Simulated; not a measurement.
# KGa2I2: one candidate of a structure search, part 2 of 3

Aim: relax a trial structure of KGa2I2 and see where it ends.

DFT PBE, scalar-relativistic, plane waves, PAW. The steps go on from the part before.

### 3 Rough relaxation on the coarse mesh

input.yaml reads:

```yaml
crystal:
  lattice:
    - [4.20962197, 0.0, 0.0]
    - [0.0, 4.20962197, 0.0]
    - [0.0, 0.0, 7.59119186]
  atoms:
    - { symbol: K, position: [0.5, 0.5, 0.5] }
    - { symbol: Ga, position: [0.0, 0.0, 0.0] }
    - { symbol: Ga, position: [0.5, 0.5, 0.0] }
    - { symbol: I, position: [0.5, 0.0, 0.19768335] }
    - { symbol: I, position: [0.0, 0.5, 0.80231665] }
basis:
  ecutwfc: 420
kpoints:
  mp_grid: { grid: [4, 4, 2] }
hamiltonian:
  xc: pbe
scf:
  occupations: { method: gaussian, width: 0.1 }
  lower_state_search: "off"
output:
  forces: true
  stress: true
  eigenvalues: true
relax:
  adjacent_minimum: "off"
  f_tol: 0.04
  max_steps: 70
  cell: { stress_tol: 0.4 }
```

Started as:

```bash
$ dft run input.yaml --threads 1 --pin off --max-ram 2560MiB --backend cpu --events-out ev --progress --plain --runs-dir out
```

The log of the run:

```text
Warning: RAYON_NUM_THREADS=1 ignored (pool sized by the plan → 1); use --threads N
Engine: dft, x86_64-unknown-linux-gnu
Pseudopotentials: kind: paw
Pseudopotential: K, paw, valence charge 9, recommended cutoff 420 eV (normal), K.paw
Pseudopotential: Ga, paw, valence charge 13, recommended cutoff 420 eV (normal), Ga.paw
Pseudopotential: I, paw, valence charge 17, recommended cutoff 420 eV (normal), I.paw
Functional definition: PBE
  parameter kappa = 0.804
  parameter beta = 0.06672455060314922
  exchange = pbe_x(kappa = kappa, mu = beta*pi^2/3)
  correlation = pbe_c(beta = beta)
Crystal: 5 atoms, lattice volume = 134.523 Å³
Basis set: ecut = 420 eV, 2605 PW (Γ), exchange–correlation on 60×60×108 points (8 copies of the dense FFT grid, shifted against one another)
Bands: 42, of which v1, the nominal top of the filled ones, is band 35 counted from 1 (34 counted from 0)
Symmetry: 8 space group operations
Space group: P-4m2 (ITA 115), of the structure as read, at distance tolerance 5.1e-5 Å
k-points: 12 of 32
Non-local potential: K, projectors of the file, l = 0: 3, l = 1: 2, l = 2: 2
Non-local potential: Ga, projectors of the file, l = 0: 2, l = 1: 2, l = 2: 3, l = 3: 1
Non-local potential: I, projectors of the file, l = 0: 2, l = 1: 2, l = 2: 2, l = 3: 2
PAW form: soft (Blöchl's): semilocal exchange-correlation on the pseudo side does not see the compensation charge
PAW one-centre angular grid: K, 110 points (default); XC on 64 Gauss nodes
PAW one-centre angular grid: Ga, 590 points (default); XC on 64 Gauss nodes
PAW one-centre angular grid: I, 590 points (default); XC on 64 Gauss nodes
Initial density: superposition of atomic densities (neutral atoms: chi_scale 0, normalization atom), corrected by the library's trained network
Initial wavefunctions: pseudopotential atomic-orbital guess
Functional: x = pbe(κ = 0.804, μ = 0.2195149727645171), c = pbe(β = 0.06672455060314922)
SCF iter   1: F=—  HF=-24124.305257 eV  |F-HF|=—  |Δ(HF+E_count)|=         —  Δρ=4.56e-3  dr2=2.82e-2  ethr=1.77e-3  ⟨swp⟩=10.2  Hψ=2515  notcnv=0  defer=2
preconditioner: auto → LDOS  [insulator: Δε(μ)=0.122 eV  Ē_g=14.373 eV  σ=0.100 eV  W_gap=0.58  n_scr=36 (ndim 8)  ℏωp=21.9 eV  f_vac=0.146  D(μ)=4.64/eV (n_scr^D=38)  ε∞_Penn≈3.3  β→1.0]
SCF iter   2: F=—  HF=-24124.305073 eV  |F-HF|=—  |Δ(HF+E_count)|=   1.85e-4  Δρ=2.48e-3  dr2=8.40e-3  ethr=4.08e-5  ⟨swp⟩=2.0  Hψ=1065  notcnv=0  defer=13
SCF iter   3: F=—  HF=-24124.303627 eV  |F-HF|=—  |Δ(HF+E_count)|=   1.45e-3  Δρ=1.08e-3  dr2=1.35e-3  ethr=1.22e-5  ⟨swp⟩=2.0  Hψ=898  notcnv=0  defer=13
SCF iter   4: F=—  HF=-24124.303167 eV  |F-HF|=—  |Δ(HF+E_count)|=   4.61e-4  Δρ=3.87e-4  dr2=2.47e-4  ethr=1.95e-6  ⟨swp⟩=2.0  Hψ=898  notcnv=0  defer=13
SCF iter   5: F=—  HF=-24124.303154 eV  |F-HF|=—  |Δ(HF+E_count)|=   1.27e-5  Δρ=1.40e-4  dr2=9.29e-5  ethr=3.59e-7  ⟨swp⟩=2.0  Hψ=898  notcnv=0  defer=13
SCF iter   6: F=—  HF=-24124.303173 eV  |F-HF|=—  |Δ(HF+E_count)|=   1.85e-5  Δρ=9.93e-5  dr2=3.12e-5  ethr=1.35e-7  ⟨swp⟩=2.0  Hψ=898  notcnv=0  defer=13
SCF iter   7: F=—  HF=-24124.303170 eV  |F-HF|=—  |Δ(HF+E_count)|=   2.53e-6  Δρ=3.18e-5  dr2=7.77e-6  ethr=4.53e-8  ⟨swp⟩=2.5  Hψ=847  notcnv=0  defer=13
SCF iter   8: F=—  HF=-24124.303169 eV  |F-HF|=—  |Δ(HF+E_count)|=   9.10e-7  Δρ=1.10e-5  dr2=7.23e-7  ethr=1.13e-8  ⟨swp⟩=2.0  Hψ=547  notcnv=0  defer=13
SCF iter   9: F=—  HF=-24124.303169 eV  |F-HF|=—  |Δ(HF+E_count)|=   1.43e-7  Δρ=9.02e-6  dr2=9.57e-8  ethr=1.45e-10  ⟨swp⟩=9.8  Hψ=2594  notcnv=0
SCF iter  10: F=-24124.303169 eV  HF=-24124.303169 eV  |F-HF|=5.28e-9  |Δ(HF+E_count)|=   3.62e-8  Δρ=2.90e-6  dr2=1.45e-8  ethr=1.39e-10  ⟨swp⟩=4.9  Hψ=1668  notcnv=0
SCF 1 converged in 10 iterations: F = -24124.303169 eV  dr2 = 1.45e-8
relax step   1: F+E_penalty+E_count = -24124.30316939 eV  Δ(F+E_penalty+E_count) = +0.000e0 eV  max|allowed force component| = 5.412e0 eV/Å  Δτ_max = 0.0000 Å  P = +27.423 GPa  Ω = 134.523 Å³  (10 SCF iters, dr2 threshold 1.00e-7 eV, accepted)
Crystal: 5 atoms, lattice volume = 150.318 Å³
Basis set: ecut = 420 eV, 2939 PW (Γ), exchange–correlation on 60×60×108 points (8 copies of the dense FFT grid, shifted against one another)
Initial density: handed on by an earlier stage of this run
Initial wavefunctions: those handed on with the density
iter 1 solved again at ethr=1.08e-3 eV; its pass at ethr=3.10e-3 eV (dr2=7.43e-1 eV) is discarded
SCF iter   1: F=—  HF=-24128.356994 eV  |F-HF|=—  |Δ(HF+E_count)|=         —  Δρ=1.41e-2  dr2=7.51e-1  ethr=1.08e-3  ⟨swp⟩=1.2  Hψ=3096  notcnv=0
preconditioner: auto → LDOS  [metal: Δε(μ)=0.071 eV  Ē_g=13.986 eV  σ=0.100 eV  W_gap=0.37  n_scr=38 (ndim 8)  ℏωp=20.8 eV  f_vac=0.140  D(μ)=4.84/eV (n_scr^D=38)  β→1.0]
SCF iter   2: F=—  HF=-24128.233315 eV  |F-HF|=—  |Δ(HF+E_count)|=   1.24e-1  Δρ=1.28e-2  dr2=2.43e-1  ethr=1.08e-3  ⟨swp⟩=3.8  Hψ=1165  notcnv=0  defer=1
SCF iter   3: F=—  HF=-24128.165937 eV  |F-HF|=—  |Δ(HF+E_count)|=   6.74e-2  Δρ=3.19e-3  dr2=3.87e-2  ethr=3.52e-4  ⟨swp⟩=2.9  Hψ=1083  notcnv=0  defer=11
SCF iter   4: F=—  HF=-24128.160739 eV  |F-HF|=—  |Δ(HF+E_count)|=   5.20e-3  Δρ=9.28e-4  dr2=6.02e-3  ethr=5.61e-5  ⟨swp⟩=2.0  Hψ=905  notcnv=0  defer=11
SCF iter   5: F=—  HF=-24128.160702 eV  |F-HF|=—  |Δ(HF+E_count)|=   3.67e-5  Δρ=6.39e-4  dr2=8.40e-4  ethr=8.73e-6  ⟨swp⟩=2.0  Hψ=775  notcnv=0  defer=11
SCF iter   6: F=—  HF=-24128.160444 eV  |F-HF|=—  |Δ(HF+E_count)|=   2.58e-4  Δρ=2.42e-4  dr2=3.02e-4  ethr=1.22e-6  ⟨swp⟩=2.0  Hψ=775  notcnv=0  defer=11
SCF iter   7: F=—  HF=-24128.160376 eV  |F-HF|=—  |Δ(HF+E_count)|=   6.79e-5  Δρ=9.55e-5  dr2=4.33e-5  ethr=4.38e-7  ⟨swp⟩=2.0  Hψ=574  notcnv=0  defer=11
SCF iter   8: F=—  HF=-24128.160375 eV  |F-HF|=—  |Δ(HF+E_count)|=   1.40e-6  Δρ=2.99e-5  dr2=3.24e-6  ethr=6.27e-8  ⟨swp⟩=2.0  Hψ=590  notcnv=0  defer=11
SCF iter   9: F=-24128.160377 eV  HF=-24128.160376 eV  |F-HF|=1.69e-7  |Δ(HF+E_count)|=   1.52e-6  Δρ=8.33e-6  dr2=1.23e-7  ethr=7.25e-10  ⟨swp⟩=9.9  Hψ=2813  notcnv=0
SCF 2 converged in 9 iterations: F = -24128.160377 eV  dr2 = 1.23e-7
relax step   2: F+E_penalty+E_count = -24128.16037657 eV  Δ(F+E_penalty+E_count) = -3.857e0 eV  max|allowed force component| = 3.161e0 eV/Å  Δτ_max = 0.1949 Å  P = +15.936 GPa  Ω = 150.318 Å³  energy of the carried Pulay correction = -2.607e-3 eV  (9 SCF iters, dr2 threshold 5.00e-7 eV, accepted)
Crystal: 5 atoms, lattice volume = 162.806 Å³
Basis set: ecut = 420 eV, 3235 PW (Γ), exchange–correlation on 60×60×108 points (8 copies of the dense FFT grid, shifted against one another)
iter 1 solved again at ethr=4.11e-4 eV; its pass at ethr=3.10e-3 eV (dr2=2.83e-1 eV) is discarded
SCF iter   1: F=—  HF=-24130.115793 eV  |F-HF|=—  |Δ(HF+E_count)|=         —  Δρ=9.16e-3  dr2=2.90e-1  ethr=4.11e-4  ⟨swp⟩=1.4  Hψ=3040  notcnv=0
preconditioner: auto → LDOS  [metal: Δε(μ)=0.056 eV  Ē_g=13.765 eV  σ=0.100 eV  W_gap=0.31  n_scr=38 (ndim 8)  ℏωp=20.0 eV  f_vac=0.158  D(μ)=5.62/eV (n_scr^D=38)  β→1.0]
SCF iter   2: F=—  HF=-24130.074487 eV  |F-HF|=—  |Δ(HF+E_count)|=   4.13e-2  Δρ=9.03e-3  dr2=1.34e-1  ethr=4.11e-4  ⟨swp⟩=3.4  Hψ=1099  notcnv=0
SCF iter   3: F=—  HF=-24130.034812 eV  |F-HF|=—  |Δ(HF+E_count)|=   3.97e-2  Δρ=1.52e-3  dr2=8.86e-3  ethr=1.94e-4  ⟨swp⟩=2.1  Hψ=1009  notcnv=0
SCF iter   4: F=—  HF=-24130.033976 eV  |F-HF|=—  |Δ(HF+E_count)|=   8.36e-4  Δρ=6.16e-4  dr2=1.40e-3  ethr=1.28e-5  ⟨swp⟩=2.1  Hψ=807  notcnv=0
SCF iter   5: F=—  HF=-24130.033848 eV  |F-HF|=—  |Δ(HF+E_count)|=   1.28e-4  Δρ=3.03e-4  dr2=2.60e-4  ethr=2.02e-6  ⟨swp⟩=2.0  Hψ=788  notcnv=0
SCF iter   6: F=—  HF=-24130.033778 eV  |F-HF|=—  |Δ(HF+E_count)|=   6.94e-5  Δρ=1.09e-4  dr2=9.02e-5  ethr=3.77e-7  ⟨swp⟩=2.0  Hψ=789  notcnv=0
SCF iter   7: F=—  HF=-24130.033782 eV  |F-HF|=—  |Δ(HF+E_count)|=   3.93e-6  Δρ=5.57e-5  dr2=1.85e-5  ethr=1.31e-7  ⟨swp⟩=2.0  Hψ=590  notcnv=0
SCF iter   8: F=—  HF=-24130.033780 eV  |F-HF|=—  |Δ(HF+E_count)|=   2.11e-6  Δρ=2.03e-5  dr2=1.96e-6  ethr=2.68e-8  ⟨swp⟩=2.0  Hψ=597  notcnv=0
SCF iter   9: F=—  HF=-24130.033781 eV  |F-HF|=—  |Δ(HF+E_count)|=   7.04e-7  Δρ=1.60e-5  dr2=2.82e-7  ethr=7.25e-10  ⟨swp⟩=9.0  Hψ=2665  notcnv=0
SCF iter  10: F=-24130.033781 eV  HF=-24130.033781 eV  |F-HF|=5.23e-8  |Δ(HF+E_count)|=   2.57e-7  Δρ=5.35e-6  dr2=4.25e-8  ethr=4.08e-10  ⟨swp⟩=5.1  Hψ=1697  notcnv=0
SCF 3 converged in 10 iterations: F = -24130.033781 eV  dr2 = 4.25e-8
relax step   3: F+E_penalty+E_count = -24130.03378060 eV  Δ(F+E_penalty+E_count) = -1.873e0 eV  max|allowed force component| = 1.489e0 eV/Å  Δτ_max = 0.1563 Å  P = +9.298 GPa  Ω = 162.806 Å³  energy of the carried Pulay correction = -4.474e-3 eV  (10 SCF iters, dr2 threshold 5.00e-7 eV, accepted)
[... from here on, the SCF cycles and remarks between the steps are left out ...]
relax step   4: F+E_penalty+E_count = -24130.92415006 eV  Δ(F+E_penalty+E_count) = -8.904e-1 eV  max|allowed force component| = 6.375e-1 eV/Å  Δτ_max = 0.0843 Å  P = +5.463 GPa  Ω = 173.991 Å³  energy of the carried Pulay correction = -6.019e-3 eV  (9 SCF iters, dr2 threshold 5.00e-7 eV, accepted)
relax step   5: F+E_penalty+E_count = -24131.36856959 eV  Δ(F+E_penalty+E_count) = -4.444e-1 eV  max|allowed force component| = 1.868e-1 eV/Å  Δτ_max = 0.0414 Å  P = +2.688 GPa  Ω = 184.343 Å³  energy of the carried Pulay correction = -7.355e-3 eV  (8 SCF iters, dr2 threshold 5.00e-7 eV, accepted)
relax step   6: F+E_penalty+E_count = -24131.54167699 eV  Δ(F+E_penalty+E_count) = -1.731e-1 eV  max|allowed force component| = 3.666e-2 eV/Å  Δτ_max = 0.0070 Å  P = +0.301 GPa  Ω = 193.385 Å³  energy of the carried Pulay correction = -8.454e-3 eV  (8 SCF iters, dr2 threshold 5.00e-7 eV, accepted)
relax step   7: F+E_penalty+E_count = -24131.55438842 eV  Δ(F+E_penalty+E_count) = -1.271e-2 eV  max|allowed force component| = 9.679e-3 eV/Å  Δτ_max = 0.0025 Å  P = -0.356 GPa  Ω = 194.653 Å³  energy of the carried Pulay correction = -8.604e-3 eV  (7 SCF iters, dr2 threshold 5.00e-7 eV, accepted)
relax step   8: F+E_penalty+E_count = -24131.56087143 eV  Δ(F+E_penalty+E_count) = -6.483e-3 eV  max|allowed force component| = 3.302e-2 eV/Å  Δτ_max = 0.0018 Å  P = -0.322 GPa  Ω = 192.757 Å³  energy of the carried Pulay correction = -8.380e-3 eV  (6 SCF iters, dr2 threshold 5.00e-7 eV, accepted)
relax step   9: F+E_penalty+E_count = -24131.56890297 eV  Δ(F+E_penalty+E_count) = -8.032e-3 eV  max|allowed force component| = 3.761e-2 eV/Å  Δτ_max = 0.0035 Å  P = -0.047 GPa  Ω = 187.446 Å³  energy of the carried Pulay correction = -7.739e-3 eV  (9 SCF iters, accepted)
relax step  10: F+E_penalty+E_count = -24131.81357064 eV  Δ(F+E_penalty+E_count) = -2.447e-1 eV  max|allowed force component| = 3.976e-2 eV/Å  Δτ_max = 0.0000 Å  P = +1.882 GPa  Ω = 187.446 Å³  stress off target by 4.47e0 GPa  SCF on the basis re-selected at this cell (its energy is not comparable with the rows above)  (9 SCF iters)
relax step  11: F+E_penalty+E_count = -24131.96176324 eV  Δ(F+E_penalty+E_count) = -1.482e-1 eV  max|allowed force component| = 2.184e-2 eV/Å  Δτ_max = 0.0168 Å  P = +1.170 GPa  Ω = 188.773 Å³  energy of the carried Pulay correction = -1.662e-4 eV  (7 SCF iters, dr2 threshold 5.00e-7 eV, accepted)
relax step  12: F+E_penalty+E_count = -24132.04667366 eV  Δ(F+E_penalty+E_count) = -8.491e-2 eV  max|allowed force component| = 4.110e-3 eV/Å  Δτ_max = 0.0181 Å  P = +0.513 GPa  Ω = 190.387 Å³  energy of the carried Pulay correction = -3.659e-4 eV  (7 SCF iters, dr2 threshold 5.00e-7 eV, accepted)
relax step  13: F+E_penalty+E_count = -24132.06240913 eV  Δ(F+E_penalty+E_count) = -1.574e-2 eV  max|allowed force component| = 5.039e-3 eV/Å  Δτ_max = 0.0083 Å  P = +0.082 GPa  Ω = 192.460 Å³  energy of the carried Pulay correction = -5.999e-4 eV  (7 SCF iters, dr2 threshold 5.00e-7 eV, accepted)
iter 1 solved again at ethr=2.65e-7 eV; its pass at ethr=3.10e-3 eV (dr2=1.83e-4 eV) is discarded
SCF iter   1: F=—  HF=-24132.028805 eV  |F-HF|=—  |Δ(HF+E_count)|=         —  Δρ=9.25e-4  dr2=5.11e-5  ethr=2.65e-7  ⟨swp⟩=3.2  Hψ=3556  notcnv=0
preconditioner: auto → LDOS  [insulator: Δε(μ)=0.448 eV  Ē_g=13.630 eV  σ=0.100 eV  W_gap=0.73  n_scr=38 (ndim 8)  ℏωp=18.4 eV  f_vac=0.181  D(μ)=4.49/eV (n_scr^D=26)  ε∞_Penn≈2.8  β→1.0]
SCF iter   2: F=—  HF=-24132.063664 eV  |F-HF|=—  |Δ(HF+E_count)|=   3.49e-2  Δρ=5.81e-5  dr2=1.04e-5  ethr=7.41e-8  ⟨swp⟩=2.9  Hψ=890  notcnv=0
SCF iter   3: F=—  HF=-24132.063656 eV  |F-HF|=—  |Δ(HF+E_count)|=   7.76e-6  Δρ=3.93e-5  dr2=2.01e-6  ethr=1.51e-8  ⟨swp⟩=2.0  Hψ=790  notcnv=0
SCF iter   4: F=—  HF=-24132.063661 eV  |F-HF|=—  |Δ(HF+E_count)|=   5.37e-6  Δρ=1.84e-5  dr2=5.19e-7  ethr=2.92e-9  ⟨swp⟩=2.0  Hψ=782  notcnv=0
SCF iter   5: F=—  HF=-24132.063667 eV  |F-HF|=—  |Δ(HF+E_count)|=   6.04e-6  Δρ=6.65e-6  dr2=1.15e-7  ethr=7.52e-10  ⟨swp⟩=2.0  Hψ=791  notcnv=0
SCF iter   6: F=—  HF=-24132.063668 eV  |F-HF|=—  |Δ(HF+E_count)|=   4.26e-7  Δρ=1.31e-6  dr2=4.24e-9  ethr=1.67e-10  ⟨swp⟩=2.2  Hψ=893  notcnv=0
SCF iter   7: F=-24132.063668 eV  HF=-24132.063668 eV  |F-HF|=2.11e-10  |Δ(HF+E_count)|=   1.87e-8  Δρ=5.48e-7  dr2=8.63e-10  ethr=4.64e-12  ⟨swp⟩=7.2  Hψ=2184  notcnv=0
SCF 14 converged in 7 iterations: F = -24132.063668 eV  dr2 = 8.63e-10
relax step  14: F+E_penalty+E_count = -24132.06366764 eV  Δ(F+E_penalty+E_count) = -1.259e-3 eV  max|allowed force component| = 5.077e-3 eV/Å  Δτ_max = 0.0000 Å  P = +0.096 GPa  Ω = 192.460 Å³  stress off target by 1.17e-1 GPa  SCF on the basis re-selected at this cell (its energy is not comparable with the rows above)  (7 SCF iters)
basis re-selected at this cell: Δ(F+E_penalty+E_count) = -1.259e-3 eV, ΔP = +0.015 GPa vs the last step (what re-selecting the basis moved, of the pressure what is left beyond the Pulay correction that the steps carried, after the strain that the cell walked since its last selection, with what the two solves' SCF thresholds leave and, on support functions, any second-order correction that the steps lacked; it is no measure of the basis error at this ecutwfc). This SCF's stress stands 1.17e-1 GPa from its target on what of the cell is left free (relax.cell.stress_tol is 4.00e-1 GPa) and its largest allowed force component is 5.08e-3 eV/Å (relax.f_tol is 4.00e-2 eV/Å): within both
SCF converged after 7 iterations
Free energy (F): -24132.063668 eV
Harris-Foulkes:  -24132.063668 eV  (|F-HF|=2.11e-10)
Internal energy: -24132.041223 eV  (E = F + TS)
E sigma→0 (E₀):  -24132.052445 eV
Entropy (-TS):   -0.022444 eV (-4.489 meV/atom)
Fermi energy:    4.856145 eV
--- Per-component energies (eV) ---
  E_band       = -1112.326478
  E_kinetic    = 857.147674
  E_local      = -10350.853944  (includes V_loc(G=0)·N_el)
  E_nonlocal   = 673.171482
  E_hartree    = 4955.448529
  E_xc         = -528.466875
  E_vxc        = -535.626689  (∫ρ·V_xc dr)
  E_paw        = -14381.708771  (= ΣΔE_a)
  E_vpaw       = -1667.062039  (= ΣTr[D̂ρ^β])
  E_aug_tail   = -0.000238  (compensation charges beyond the density's cutoff)
  E_ewald      = -5356.779080
  E_smearing   = -0.022444  (= −TS)
  E_closure    = -0.000000  (closes the sum)
  Σ components = -24132.063668   (vs F -24132.063668, Δ=0.00e0)
--- Forces (eV/Å), atoms counted from 1 ---
  atom   1  K     -0.00000000    -0.00000000     0.00000000
  atom   2  Ga     0.00000000     0.00000000    -0.00000000
  atom   3  Ga    -0.00000000    -0.00000000     0.00000000
  atom   4  I      0.00000000     0.00000000     0.00507690
  atom   5  I      0.00000000     0.00000000    -0.00507690
  max |Σ_I F_I| component: 1.73e-18 eV/Å
--- Stress (GPa, compression-positive) ---
        0.085894      -0.000000      -0.000000
       -0.000000       0.085894      -0.000000
       -0.000000      -0.000000       0.116963
  P = ⅓ Tr σ = 0.0963 GPa (0.963 kbar)
--- Band table (eV; the first three rows and the last of 12) ---
  k-point 0: bands = ["-39.9731", "-39.9731", "-39.9626", "-39.9626", "-39.9555", "-39.9555", "-39.9158", "-39.9158", "-39.9150", "-39.9150", "-26.1328", "-10.2926", "-10.2587", "-10.2225", "-10.2087", "-10.2087", "-10.1368", "-10.1353", "-10.1353", "-10.0591", "-9.9907", "-9.6756", "-9.6357", "-9.6357", "-7.8056", "-7.6083", "-2.9013", "1.4059", "2.4072", "2.9622", "2.9622", "3.1901", "3.1901", "3.2748", "5.6331", "5.6331", "6.2613", "7.2308", "8.4657", "8.5107", "8.9125", "10.2331"]
  k-point 1: bands = ["-39.9731", "-39.9731", "-39.9626", "-39.9626", "-39.9555", "-39.9555", "-39.9158", "-39.9158", "-39.9150", "-39.9150", "-26.1328", "-10.2926", "-10.2589", "-10.2224", "-10.2087", "-10.2087", "-10.1368", "-10.1353", "-10.1353", "-10.0591", "-9.9907", "-9.6766", "-9.6357", "-9.6357", "-7.7399", "-7.6768", "-2.8794", "1.1372", "2.8800", "2.9313", "2.9313", "3.2302", "3.2302", "3.2754", "5.5652", "5.6126", "5.6126", "7.6433", "8.3033", "8.4823", "9.6797", "10.4823"]
  k-point 2: bands = ["-39.9730", "-39.9730", "-39.9626", "-39.9626", "-39.9556", "-39.9555", "-39.9156", "-39.9156", "-39.9150", "-39.9150", "-26.1302", "-10.2525", "-10.2390", "-10.2027", "-10.1992", "-10.1954", "-10.1510", "-10.1481", "-10.1444", "-10.0781", "-10.0387", "-9.7055", "-9.6416", "-9.6315", "-7.6843", "-7.5470", "-2.4759", "0.7998", "1.5495", "2.0322", "2.7858", "2.9988", "3.1134", "3.2941", "6.0999", "6.1616", "7.2077", "7.3082", "8.4440", "9.0003", "9.9249", "9.9456"]
  k-point 11: bands = ["-39.9728", "-39.9728", "-39.9627", "-39.9627", "-39.9556", "-39.9556", "-39.9152", "-39.9152", "-39.9150", "-39.9150", "-26.1225", "-10.2591", "-10.2536", "-10.2265", "-10.2265", "-10.1339", "-10.1288", "-10.1288", "-10.1111", "-10.0914", "-10.0891", "-9.7467", "-9.7467", "-9.5706", "-7.3480", "-7.3480", "-0.2891", "-0.2633", "1.4657", "1.4657", "1.5504", "1.7109", "2.6226", "2.6709", "3.9975", "3.9975", "7.0152", "7.3063", "8.4031", "8.4031", "9.1499", "10.9303"]
--- Relaxed structure (12 steps of the walk, 12 accepted, 2 SCFs on fresh bases) ---
  F+E_penalty+E_count = -24132.06366764 eV   max|allowed force component| = 5.077e-3 eV/Å   (the final SCF, on the basis selected at the relaxed cell)
  cell:  # Å, volume = 192.4597 Å³
    - [4.26177212637065, 1.582285550477846e-34, -7.91142775238923e-34]
    - [4.746856651433538e-34, 4.26177212637065, 0.0]
    - [-1.4266641133791692e-33, 0.0, 10.596423350306761]
  atoms:
    - { symbol: K, position: [0.49999999999999994, 0.49999999999999994, 0.49999999999999994] }
    - { symbol: Ga, position: [-1.4813206726164287e-33, 2.0165304602179273e-86, -1.6224773272210944e-18] }
    - { symbol: Ga, position: [0.49999999999999994, 0.49999999999999994, -1.6224773272210944e-18] }
    - { symbol: I, position: [0.49999999999999994, -3.1800629538480973e-69, 0.2558642253882285] }
    - { symbol: I, position: [-1.0895806240719817e-33, 0.49999999999999994, 0.7441357746117712] }
```

It took 3.8 min on 1 thread of Intel Xeon at 2.50GHz (Skylake/Cascade Lake), shared host; peak memory 0.45 GiB.

Relaxation path:

```csv
step,E - E(step 1) (eV/cell),largest force component (eV/Å),pressure (GPa),volume (Å³)
1,0.0000,5.4121,27.42,134.52
2,-3.8572,3.1608,15.94,150.32
3,-5.7306,1.4894,9.30,162.81
4,-6.6210,0.6375,5.46,173.99
5,-7.0654,0.1868,2.69,184.34
6,-7.2385,0.0367,0.30,193.39
7,-7.2512,0.0097,-0.36,194.65
8,-7.2577,0.0330,-0.32,192.76
9,-7.2657,0.0376,-0.05,187.45
10,-7.5104,0.0398,1.88,187.45
11,-7.6586,0.0218,1.17,188.77
12,-7.7435,0.0041,0.51,190.39
13,-7.7592,0.0050,0.08,192.46
14,-7.7605,0.0051,0.10,192.46
```

Step 1 is the start. Steps 10, 14 each repeat the geometry before them on a plane-wave basis chosen anew, so the energy can jump there without any move.

|  | before | after | change |
| --- | --- | --- | --- |
| a (Å) | 4.210 | 4.262 | +1.2 % |
| b (Å) | 4.210 | 4.262 | +1.2 % |
| c (Å) | 7.591 | 10.596 | +39.6 % |
| volume (Å³/atom) | 26.90 | 38.49 | +43.1 % |
| shortest distance (Å) | 2.585 | 3.014 | +16.6 % |
| space group (0.01 Å) | P-4m2 | P-4m2 | same |

Forces and stress were held to the start's 8 operations: a distortion of lower symmetry was not tested.

(Part 2 of 3 ends here.)
